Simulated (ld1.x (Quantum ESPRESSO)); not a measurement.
# Pseudopotential generation for iridium: TM, PBEsol

Task: generate the file, and judge it by its errors in other configurations, its logarithmic derivatives, its ghosts and its cutoff.

The numbers are computed with ld1.x (Quantum ESPRESSO) 7.5 (PBEsol, scalar-relativistic, spin-unpolarised reference atom).

## Step 1: The design

The settings as typed:

```json
{"element": "iridium (Ir, Z = 77)", "type": "norm-conserving Troullier–Martins (Kleinman–Bylander form)", "frozen core": "[Kr] 4d10 4f14", "valence charge": "17", "reference configuration": "5s2 5p6 5d7 6s1.5 6p0 (charge +0.5)", "partial waves": "5s (bound): rc 1.25 bohr; 5p (bound): rc 1.80 bohr; 5d (bound): rc 1.85 bohr", "occupied shells without a wave": "6s", "local potential": "all-electron potential smoothed inside 1.65 bohr (lloc = -1)", "core correction": "not asked for"}
```

## Step 2: Generating the potential

Contents of Ir.in:

```
 &input
   title='Ir', zed=77., rel=1, dft='PBESOL', iswitch=3,
   config='[Xe] 4f14 5d7 6s1.5 6p0',
   nld=3, rlderiv=2.00, eminld=-10.0, emaxld=5.0, deld=0.04
 /
 &inputp
   pseudotype=2, tm=.true., lloc=-1, rcloc=1.65,
   nlcc=.false.,
   file_pseudopw='Ir.UPF', file_wfcaegen='ae.wfc', file_wfcncgen='nc.wfc', file_beta='beta', file_chi='chi'
 /
3
5S  1  0   2.00   0.00  1.25  1.25  0.0
5P  2  1   6.00   0.00  1.80  1.80  0.0
5D  3  2   7.00   0.00  1.85  1.85  0.0
 &test
   configts(1)='5s2 5p6 5d7 6s1.5 6p0'
 /
```

Launch:

```console
$ ld1.x < Ir.in > Ir.out
```

Output in Ir.out (without the banner and most projector matrices):

```text
     Program LD1 v.7.5
     --------------------------- All-electron run ----------------------------

     Ir
     scalar relativistic calculation

     atomic number is 77.00
     dft =PBESOL   lsd =0 sic =0 latt =0  beta=0.20 tr2=1.0E-14
     Exchange-correlation= PBESOL
                           (   1   4  10   8   0   0   0)
     mesh =1277 r(mesh) = 100.10249 a.u. xmin = -7.00 dx = 0.01250
     1 Ry =  13.60569312 eV, c = 137.03599908

     n l     nl                  e(Ry)          e(Ha)          e(eV)
     1 0     1S 1( 2.00)     -5594.3810     -2797.1905    -76115.4314
     2 0     2S 1( 2.00)      -978.9048      -489.4524    -13318.6785
     2 1     2P 1( 6.00)      -850.4652      -425.2326    -11571.1683
     3 0     3S 1( 2.00)      -229.1695      -114.5848     -3118.0105
     3 1     3P 1( 6.00)      -191.6221       -95.8110     -2607.1511
     4 0     4S 1( 2.00)       -49.0963       -24.5482      -667.9897
     4 1     4P 1( 6.00)       -36.7828       -18.3914      -500.4552
     3 2     3D 1(10.00)      -150.3034       -75.1517     -2044.9813
     5 0     5S 1( 2.00)        -7.5012        -3.7506      -102.0586
     5 1     5P 1( 6.00)        -4.3186        -2.1593       -58.7575
     4 2     4D 1(10.00)       -21.6700       -10.8350      -294.8355
     4 3     4F 1(14.00)        -4.8693        -2.4346       -66.2502
     5 2     5D 1( 7.00)        -0.8190        -0.4095       -11.1432
     6 0     6S 1( 1.50)        -0.7277        -0.3638        -9.9006
     6 1     6P 1( 0.00)        -0.2966        -0.1483        -4.0353

     final scf error:  7.4E-15 reached in  26 iterations

     Etot =  -35644.711793 Ry,  -17822.355896 Ha, -484971.010108 eV

     Ekin =   39635.960620 Ry,   19817.980310 Ha,  539274.716830 eV
     Encl =  -88447.909164 Ry,  -44223.954582 Ha,-1203395.109459 eV
     Eh   =   13849.025959 Ry,    6924.512980 Ha,  188425.597256 eV
     Exc  =    -681.789208 Ry,    -340.894604 Ha,   -9276.214735 eV

     normalization and overlap integrals

     s(1S/1S) =  1.000000  <r> =   0.0174  <r2> =    0.0004  r(max) =   0.0108
     s(2S/2S) =  1.000000  <r> =   0.0736  <r2> =    0.0064  r(max) =   0.0620
     s(2P/2P) =  1.000000  <r> =   0.0662  <r2> =    0.0054  r(max) =   0.0514
     s(3S/3S) =  1.000000  <r> =   0.1905  <r2> =    0.0415  r(max) =   0.1749
     s(3P/3P) =  1.000000  <r> =   0.1914  <r2> =    0.0425  r(max) =   0.1749
     s(4S/4S) =  1.000000  <r> =   0.4234  <r2> =    0.2023  r(max) =   0.3990
     s(4P/4P) =  1.000000  <r> =   0.4507  <r2> =    0.2309  r(max) =   0.4195
     s(3D/3D) =  1.000000  <r> =   0.1733  <r2> =    0.0352  r(max) =   0.1414
     s(5S/5S) =  1.000000  <r> =   0.9775  <r2> =    1.0727  r(max) =   0.8880
     s(5P/5P) =  1.000000  <r> =   1.1337  <r2> =    1.4555  r(max) =   1.0062
     s(4D/4D) =  1.000000  <r> =   0.4785  <r2> =    0.2649  r(max) =   0.4247
     s(4F/4F) =  1.000000  <r> =   0.5353  <r2> =    0.3511  r(max) =   0.3940
     s(5D/5D) =  1.000000  <r> =   1.6945  <r2> =    3.4303  r(max) =   1.2920
     s(6S/6S) =  1.000000  <r> =   2.7781  <r2> =    8.7722  r(max) =   2.3542
     s(6P/6P) =  1.000000  <r> =   3.9499  <r2> =   18.0349  r(max) =   3.1778

     ------------------------ End of All-electron run ------------------------

     --------------------- Generating NC pseudopotential ---------------------

      Generating local potential from pseudized AE potential:
      Matching radius rcloc =   1.6500

      Local pseudo, rcloc= 1.659 Estimated cut-off energy=     9.07 Ry

      Wfc   5S  rcut= 1.260  Using Troullier-Martins method

      Wfc   5P  rcut= 1.788  Using Troullier-Martins method

      Wfc   5D  rcut= 1.833  Using Troullier-Martins method

     ------------------- End of pseudopotential generation -------------------

     [... the all-electron block is printed once more ...]


     Computing logarithmic derivative in   1.98867
     Message from routine run_pseudo:
     Warning: convergence not achieved
     Computing logarithmic derivative in   1.98867
     Computing the partial wave expansion
     R is outside the sphere for l=    0 j= 0.00
     R is outside the sphere for l=    1 j= 0.00
     R is outside the sphere for l=    2 j= 0.00

     ---------------------- Testing the pseudopotential ----------------------

     Ir
     scalar relativistic calculation

     atomic number is 77.00   valence charge is 17.00
     dft =PBESOL   lsd =0 sic =0 latt =0  beta=0.20 tr2=1.0E-14
     mesh =1277 r(mesh) = 100.10249 xmin = -7.00 dx = 0.01250

     n l     nl             e AE (Ry)        e PS (Ry)    De AE-PS (Ry)
     1 0     5S   1( 2.00)       -7.50117       -7.50120        0.00003
     2 1     5P   1( 6.00)       -4.31859       -4.31860        0.00000
     3 2     5D   1( 7.00)       -0.81901       -0.81902        0.00000
     2 0     6S   1( 1.50)       -0.72768       -0.67992       -0.04777  !
     3 1     6P   1( 0.00)       -0.29659       -0.29091       -0.00568  !

     eps = 1.5E-12  iter =201

     Etot =  -35644.711793 Ry,  -17822.355896 Ha, -484971.010108 eV
     Etotps =  -209.381232 Ry,    -104.690616 Ha,   -2848.776792 eV

     Ekin =      64.407274 Ry,      32.203637 Ha,     876.305602 eV
     Encl =    -425.173966 Ry,    -212.586983 Ha,   -5784.786510 eV
     Ehrt =     167.863300 Ry,      83.931650 Ha,    2283.896551 eV
     Ecxc =     -19.928392 Ry,      -9.964196 Ha,    -271.139592 eV
     Epseu=       3.450552 Ry,       1.725276 Ha,      46.947158 eV

     ---------------------- End of pseudopotential test ----------------------
```

Run time: 4.9 s. Hardware: 1 thread of Neoverse-V1, shared host. This counts the later configuration tests of the new file too.

Partial waves on a coarse radial grid (AE all-electron, PS pseudo):

```csv
r (bohr),5d AE,5d PS
0.093,0.2518,0.0017
0.185,0.0620,0.0128
0.278,-0.2830,0.0415
0.370,-0.3913,0.0919
0.463,-0.2859,0.1660
0.555,-0.0793,0.2589
0.648,0.1507,0.3658
0.740,0.3571,0.4755
0.833,0.5272,0.5810
0.925,0.6539,0.6720
1.018,0.7432,0.7448
1.110,0.7989,0.7953
1.203,0.8287,0.8250
1.295,0.8379,0.8356
1.388,0.8317,0.8307
1.480,0.8145,0.8142
1.573,0.7892,0.7892
1.665,0.7590,0.7590
1.758,0.7250,0.7250
1.850,0.6896,0.6896
1.943,0.6530,0.6530
2.035,0.6167,0.6167
2.128,0.5806,0.5806
2.220,0.5458,0.5458
2.313,0.5119,0.5119
2.405,0.4796,0.4796
```

## Step 3: Testing the new file in other configurations

Contents of Ir.test.in:

```
 &input
   title='Ir', zed=77., rel=1, dft='PBESOL', iswitch=2,
   config='[Xe] 4f14 5d7 6s1.5 6p0'
 /
 &test
   file_pseudo='Ir.UPF', nconf=8,
   configts(1)='5s2 5p6 5d7 6s1.5 6p0',
   configts(2)='5s2 5p6 5d7 6s2 6p0',
   configts(3)='5s2 5p6 5d7 6s1 6p0',
   configts(4)='5s2 5p6 5d7 6s0 6p0',
   configts(5)='5s2 5p6 5d6 6s0 6p0',
   configts(6)='5s2 5p6 5d7 6s0 6p2',
   configts(7)='5s2 5p6 5d6 6s2 6p0',
   configts(8)='5s2 5p6 5d8 6s0 6p0'
 /
```

Launch:

```console
$ ld1.x < Ir.test.in > Ir.test.out
```

Ir.test.out, the pseudopotential blocks, each with the warnings that came before it:

```text
     Warning: convergence not achieved
     ---------------------- Testing the pseudopotential ----------------------

     Ir
     scalar relativistic calculation

     atomic number is 77.00   valence charge is 17.00
     dft =PBESOL   lsd =0 sic =0 latt =0  beta=0.20 tr2=1.0E-14
     mesh =1277 r(mesh) = 100.10249 xmin = -7.00 dx = 0.01250

     n l     nl             e AE (Ry)        e PS (Ry)    De AE-PS (Ry)
     1 0     5S   1( 2.00)       -7.50117       -7.50120        0.00003
     2 1     5P   1( 6.00)       -4.31859       -4.31860        0.00000
     3 2     5D   1( 7.00)       -0.81901       -0.81902        0.00000
     2 0     6S   1( 1.50)       -0.72768       -0.67992       -0.04777  !
     3 1     6P   1( 0.00)       -0.29659       -0.29091       -0.00568  !

     eps = 1.4E-12  iter =201

     Etot =  -35644.711793 Ry,  -17822.355896 Ha, -484971.010109 eV
     Etotps =  -209.381232 Ry,    -104.690616 Ha,   -2848.776792 eV

     Ekin =      64.407274 Ry,      32.203637 Ha,     876.305602 eV
     Encl =    -425.173966 Ry,    -212.586983 Ha,   -5784.786510 eV
     Ehrt =     167.863300 Ry,      83.931650 Ha,    2283.896551 eV
     Ecxc =     -19.928392 Ry,      -9.964196 Ha,    -271.139592 eV
     Epseu=       3.450552 Ry,       1.725276 Ha,      46.947158 eV

     ---------------------- End of pseudopotential test ----------------------

     Warning: convergence not achieved
     ---------------------- Testing the pseudopotential ----------------------

     Ir
     [...]
     n l     nl             e AE (Ry)        e PS (Ry)    De AE-PS (Ry)
     1 0     5S   1( 2.00)       -7.20560       -7.21576        0.01016  !
     2 1     5P   1( 6.00)       -4.02184       -4.03181        0.00996  !
     3 2     5D   1( 7.00)       -0.52741       -0.53589        0.00849  !
     2 0     6S   1( 2.00)       -0.46853       -0.43036       -0.03817  !
     3 1     6P   1( 0.00)       -0.08638       -0.08546       -0.00092

     eps = 7.8E-11  iter =201

     Etot =  -35645.010091 Ry,  -17822.505046 Ha, -484975.068666 eV
     Etotps =  -209.658172 Ry,    -104.829086 Ha,   -2852.544747 eV
     dEtot_ae =      -0.298298 Ry
     dEtot_ps =      -0.276940 Ry,   Delta E=      -0.021359 Ry

     [...]
     ---------------------- End of pseudopotential test ----------------------

     Warning: convergence not achieved
     ---------------------- Testing the pseudopotential ----------------------

     Ir
     [...]
     n l     nl             e AE (Ry)        e PS (Ry)    De AE-PS (Ry)
     1 0     5S   1( 2.00)       -7.81789       -7.80721       -0.01068  !
     2 1     5P   1( 6.00)       -4.63627       -4.62584       -0.01043  !
     3 2     5D   1( 7.00)       -1.12932       -1.12064       -0.00868  !
     2 0     6S   1( 1.00)       -1.00062       -0.94287       -0.05775  !
     3 1     6P   1( 0.00)       -0.52641       -0.51527       -0.01113  !

     eps = 2.2E-10  iter =201

     Etot =  -35644.280376 Ry,  -17822.140188 Ha, -484965.140391 eV
     Etotps =  -208.976027 Ry,    -104.488014 Ha,   -2843.263694 eV
     dEtot_ae =       0.431416 Ry
     dEtot_ps =       0.405205 Ry,   Delta E=       0.026211 Ry

     [...]
     ---------------------- End of pseudopotential test ----------------------

     Warning: convergence not achieved
     ---------------------- Testing the pseudopotential ----------------------

     Ir
     [...]
     n l     nl             e AE (Ry)        e PS (Ry)    De AE-PS (Ry)
     1 0     5S   1( 2.00)       -8.50571       -8.47105       -0.03466  !
     2 1     5P   1( 6.00)       -5.32495       -5.29149       -0.03345  !
     3 2     5D   1( 7.00)       -1.79637       -1.76877       -0.02761  !
     2 0     6S   1( 0.00)       -1.57837       -1.49839       -0.07997  !
     3 1     6P   1( 0.00)       -1.02518       -1.00073       -0.02444  !

     eps = 2.4E-11  iter =201

     Etot =  -35642.994466 Ry,  -17821.497233 Ha, -484947.644695 eV
     Etotps =  -207.758249 Ry,    -103.879124 Ha,   -2826.694976 eV
     dEtot_ae =       1.717326 Ry
     dEtot_ps =       1.622984 Ry,   Delta E=       0.094343 Ry

     [...]
     ---------------------- End of pseudopotential test ----------------------

     Warning: convergence not achieved
     ---------------------- Testing the pseudopotential ----------------------

     Ir
     [...]
     n l     nl             e AE (Ry)        e PS (Ry)    De AE-PS (Ry)
     1 0     5S   1( 2.00)       -9.52675       -9.49407       -0.03268  !
     2 1     5P   1( 6.00)       -6.32660       -6.29470       -0.03190  !
     3 2     5D   1( 6.00)       -2.71335       -2.68417       -0.02918  !
     2 0     6S   1( 0.00)       -2.30629       -2.20493       -0.10136  !
     3 1     6P   1( 0.00)       -1.65218       -1.61911       -0.03307  !

     eps = 9.5E-13  iter =201

     Etot =  -35640.747362 Ry,  -17820.373681 Ha, -484917.071282 eV
     Etotps =  -205.539268 Ry,    -102.769634 Ha,   -2796.504201 eV
     dEtot_ae =       3.964431 Ry
     dEtot_ps =       3.841965 Ry,   Delta E=       0.122466 Ry

     [...]
     ---------------------- End of pseudopotential test ----------------------

     Warning: convergence not achieved
     ---------------------- Testing the pseudopotential ----------------------

     Ir
     [...]
     n l     nl             e AE (Ry)        e PS (Ry)    De AE-PS (Ry)
     1 0     5S   1( 2.00)       -7.46789       -7.45019       -0.01769  !
     2 1     5P   1( 6.00)       -4.28515       -4.26876       -0.01639  !
     3 2     5D   1( 7.00)       -0.76970       -0.75838       -0.01132  !
     2 0     6S   1( 0.00)       -0.64163       -0.58667       -0.05496  !
     3 1     6P   1( 2.00)       -0.20910       -0.20008       -0.00902  !

     eps = 5.4E-11  iter =201

     Etot =  -35644.193209 Ry,  -17822.096604 Ha, -484963.954415 eV
     Etotps =  -208.924542 Ry,    -104.462271 Ha,   -2842.563202 eV
     dEtot_ae =       0.518584 Ry
     dEtot_ps =       0.456690 Ry,   Delta E=       0.061894 Ry

     [...]
     ---------------------- End of pseudopotential test ----------------------

     Warning: convergence not achieved
     ---------------------- Testing the pseudopotential ----------------------

     Ir
     [...]
     n l     nl             e AE (Ry)        e PS (Ry)    De AE-PS (Ry)
     1 0     5S   1( 2.00)       -8.04914       -8.06564        0.01650  !
     2 1     5P   1( 6.00)       -4.85208       -4.86711        0.01503  !
     3 2     5D   1( 6.00)       -1.29082       -1.30043        0.00961  !
     2 0     6S   1( 2.00)       -1.08071       -1.02568       -0.05503  !
     3 1     6P   1( 0.00)       -0.57463       -0.56845       -0.00618  !

     eps = 3.4E-11  iter =201

     Etot =  -35644.111452 Ry,  -17822.055726 Ha, -484962.842062 eV
     Etotps =  -208.750752 Ry,    -104.375376 Ha,   -2840.198670 eV
     dEtot_ae =       0.600340 Ry
     dEtot_ps =       0.630480 Ry,   Delta E=      -0.030140 Ry

     [...]
     ---------------------- End of pseudopotential test ----------------------

     Warning: convergence not achieved
     ---------------------- Testing the pseudopotential ----------------------

     Ir
     [...]
     n l     nl             e AE (Ry)        e PS (Ry)    De AE-PS (Ry)
     1 0     5S   1( 2.00)       -7.60205       -7.56915       -0.03290  !
     2 1     5P   1( 6.00)       -4.43373       -4.40244       -0.03129  !
     3 2     5D   1( 8.00)       -0.97800       -0.95427       -0.02373  !
     2 0     6S   1( 0.00)       -0.92194       -0.86142       -0.06052  !
     3 1     6P   1( 0.00)       -0.47787       -0.46185       -0.01602  !

     eps = 3.3E-11  iter =201

     Etot =  -35644.372290 Ry,  -17822.186145 Ha, -484966.390937 eV
     Etotps =  -209.110327 Ry,    -104.555163 Ha,   -2845.090938 eV
     dEtot_ae =       0.339503 Ry
     dEtot_ps =       0.270905 Ry,   Delta E=       0.068598 Ry

     [...]
     ---------------------- End of pseudopotential test ----------------------
```

Excitation and ionisation energies from 5s2 5p6 5d7 6s1.5 6p0, with the error of the potential. A star marks tests that logged a warning.

| valence configuration | charge | ΔE all-electron (eV) | error AE − PS (meV) |
| --- | --- | --- | --- |
| 5s2 5p6 5d7 6s2 6p0 * | 0 | -4.059 | -291 |
| 5s2 5p6 5d7 6s1 6p0 * | +1 | 5.870 | +357 |
| 5s2 5p6 5d7 6s0 6p0 * | +2 | 23.365 | +1284 |
| 5s2 5p6 5d6 6s0 6p0 * | +3 | 53.939 | +1666 |
| 5s2 5p6 5d7 6s0 6p2 * | 0 | 7.056 | +842 |
| 5s2 5p6 5d6 6s2 6p0 * | +1 | 8.168 | -410 |
| 5s2 5p6 5d8 6s0 6p0 * | +1 | 4.619 | +933 |

## Step 4: Does it scatter like the atom?

Taken from the files of the generation run. The phase is arctan(r·u′/u) with u = r·R, unwrapped, with energies in Ry. A pole is an energy at which the radial function vanishes at the test radius. The pseudo phase is shifted by a multiple of π to meet the all-electron one at the reference energy. Levels narrower than the energy grid can be missing from the poles. The last column is the largest difference on the grid between −1 and +1 Ry.

| channel | radius (bohr) | reference (Ry) | poles AE | poles PS | window around the reference with phases within 0.05 rad (Ry) | largest difference near zero (rad) |
| --- | --- | --- | --- | --- | --- | --- |
| s | 1.99 | -7.50 | -7.34 | -7.34 | below -1.4 | 0.402 |
| p | 1.99 | -4.32 | -3.87 | -3.87 | below 1.0 | 0.038 |
| d | 1.99 | -0.82 | 0.70 | 0.76 | below 3.5 | 0.008 |

Phases (rad) along the scan:

```csv
E (Ry),s AE,s PS,d AE,d PS
-10.00,1.373,1.374,1.404,1.404
-9.52,1.361,1.362,1.399,1.399
-9.04,1.344,1.345,1.394,1.394
-8.56,1.314,1.315,1.388,1.389
-8.08,1.230,1.231,1.382,1.383
-7.60,-0.849,-0.849,1.375,1.375
-7.12,-1.658,-1.657,1.367,1.368
-6.64,-1.724,-1.723,1.358,1.359
-6.16,-1.755,-1.754,1.347,1.349
-5.68,-1.778,-1.776,1.335,1.336
-5.20,-1.798,-1.795,1.320,1.322
-4.72,-1.818,-1.814,1.302,1.304
-4.24,-1.840,-1.835,1.280,1.282
-3.76,-1.866,-1.859,1.250,1.253
-3.28,-1.897,-1.887,1.209,1.212
-2.80,-1.936,-1.922,1.146,1.150
-2.32,-1.987,-1.966,1.040,1.045
-1.84,-2.057,-2.024,0.818,0.824
-1.36,-2.159,-2.105,0.217,0.224
-0.88,-2.320,-2.225,-0.796,-0.796
-0.40,-2.592,-2.413,-1.265,-1.264
0.08,-3.041,-2.721,-1.451,-1.447
0.56,-3.583,-3.180,-1.550,-1.543
1.04,-3.985,-3.662,-1.614,-1.605
1.52,-4.223,-4.005,-1.663,-1.651
2.00,-4.366,-4.215,-1.706,-1.689
2.48,-4.459,-4.347,-1.748,-1.724
2.96,-4.524,-4.435,-1.792,-1.759
3.44,-4.572,-4.498,-1.843,-1.796
3.92,-4.609,-4.545,-1.908,-1.837
4.40,-4.639,-4.581,-1.996,-1.887
4.88,-4.664,-4.611,-2.130,-1.950
```

## Step 5: Cutoff and ghost test in a Bessel basis

This step uses the generator's waves and projectors in a separate script. Basis: spherical Bessel functions vanishing at 20 bohr, q² up to the cutoff; potential fixed at the reference.

All-electron valence levels (Ry): 5s -7.5012, 6s -0.7277, 5p -4.3186, 6p -0.2966, 5d -0.8190. The lowest levels of each channel (Ry) by cutoff; the last column sums, over occupied levels, occupation times the distance from the level at 400 Ry. A positive value at high cutoff is not a bound level.

```csv
cutoff (Ry),s #1,s #2,p #1,p #2,d #1,f #1,Σ f·Δε (mRy)
8,-6.0933,-0.4531,-3.1229,-0.2113,-0.1757,0.0355,14834.0
15,-6.4290,-0.5079,-4.1653,-0.2796,-0.3963,0.0355,6281.2
30,-7.2896,-0.6404,-4.3164,-0.2905,-0.8013,0.0355,619.0
45,-7.4601,-0.6736,-4.3181,-0.2908,-0.8189,0.0355,95.5
70,-7.4753,-0.6761,-4.3186,-0.2909,-0.8190,0.0355,57.9
100,-7.4981,-0.6795,-4.3186,-0.2909,-0.8190,0.0355,6.8
160,-7.5006,-0.6798,-4.3186,-0.2909,-0.8190,0.0355,1.2
180,-7.5011,-0.6799,-4.3186,-0.2909,-0.8190,0.0355,0.3
230,-7.5011,-0.6799,-4.3186,-0.2909,-0.8190,0.0355,0.1
400,-7.5012,-0.6799,-4.3186,-0.2909,-0.8190,0.0355,0.0
```

The sum stays within 10 mRy from 100 Ry and within 1 mRy from 180 Ry. The sum leaves out empty levels, which can need more. Ghost test: no level below the all-electron spectrum of its channel (s, p, d, f tested).

## Step 6: What came out

| quantity | value |
| --- | --- |
| cutoffs for 10 and 1 mRy, occupied levels | 100 Ry and 180 Ry |
| bound ghosts | none found |
| largest miss of a reference level | 650 meV (6s) |
| largest test error (AE − PS) | +1666 meV, for 5s2 5p6 5d6 6s0 6p0 (one of 8 tests with a warning) |
| largest phase difference near zero energy, channels read | 0.402 rad |

Already in the reference configuration the 6s level is off by 650 meV; it has no partial wave or projector of its own. By total energies transferability is poor: the largest error is 1666 meV on 53.9 eV, for 5s2 5p6 5d6 6s0 6p0. That test lies far up in energy; among those under 40 eV, nearer to bonding, the largest error is 1284 meV. By its cutoff, 100 Ry for the looser tolerance, it is hard. The slowest occupied level is 5s: taken alone it needs 160 Ry to come within 1 mRy, against 100 Ry for 6s. No bound ghost shows below the valence levels. Of the channels read, s scatters worst near zero energy, by up to 0.40 rad. All of this concerns the isolated atom, not yet a solid.
